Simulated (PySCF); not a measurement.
# C2H3EuN (Eu(MeCN)3+): the cost of one run

Program: PySCF 2.14.0. Level of theory: PBE0, Eu lcecp-1-SVP with ECP52, N def2-SVP, C def2-SVP, H def2-SVP; scalar-relativistic core potentials, no spin–orbit coupling. These are calculated values, not measurements.

1 further run of the same task is left out (for a known fault of the program).

**1. Starting geometry**

7 atoms, charge 3, spin multiplicity 1.

Bond lengths: Eu1–N2 2.545 Å, N2–C3 1.160 Å, C3–C4 1.460 Å, C4–H5 1.090 Å, C4–H6 1.090 Å, C4–H7 1.090 Å. Angles: Eu1–N2–C3 180.0°, N2–C3–C4 180.0°, C3–C4–H5 109.5°, C3–C4–H6 109.5°, C3–C4–H7 109.5°, H5–C4–H6 109.5°, H5–C4–H7 109.5°, H6–C4–H7 109.5°.

As a file:

```
Eu    0.0000    0.0000    0.0000
N     0.0000    0.0000    2.5450
C     0.0000    0.0000    3.7050
C     0.0000    0.0000    5.1650
H    -1.0277    0.0000    5.5283
H     0.5138   -0.8900    5.5283
H     0.5138    0.8900    5.5283
```

Formal oxidation states: Eu +3. Each metal's 6 4f electrons lie in its core potential, so multiplicities, spins and levels count the valence alone.

**2. SCF at the start, singlet**

run.py (the lines that set the calculation) reads:

```python
mol = gto.M(atom='''
Eu     0.00000     0.00000     0.00000
N      0.00000     0.00000     2.54500
C      0.00000     0.00000     3.70500
C      0.00000     0.00000     5.16500
H     -1.02770     0.00000     5.52830
H      0.51380    -0.89000     5.52830
H      0.51380     0.89000     5.52830''',
    basis={'Eu': 'lcecp-1-SVP', 'N': 'def2-SVP', 'C': 'def2-SVP', 'H': 'def2-SVP'},
    ecp={'Eu': 'lcecp-1-SVP'},
    charge=3, spin=0)
mf = dft.RKS(mol, xc='PBE0')
mf.grids.atom_grid = (50, 194)  # f atoms: unpruned, at least (60, 302)
mf = mf.density_fit()  # fitting sets: Eu AutoAux, N def2-universal-JKFIT, C def2-universal-JKFIT, H def2-universal-JKFIT
mf.conv_tol = 1e-08; mf.max_cycle = 55
mf.kernel(dm0)  # dm0: free metal ions and neutral atoms
```

The run is started by

```sh
> OMP_NUM_THREADS=2 python run.py
```

**Question.** How long does this run take on 2 threads of Arm Neoverse V1, shared host, and how much memory does it need?

About 2.8 s, with a peak of 0.51 GiB.
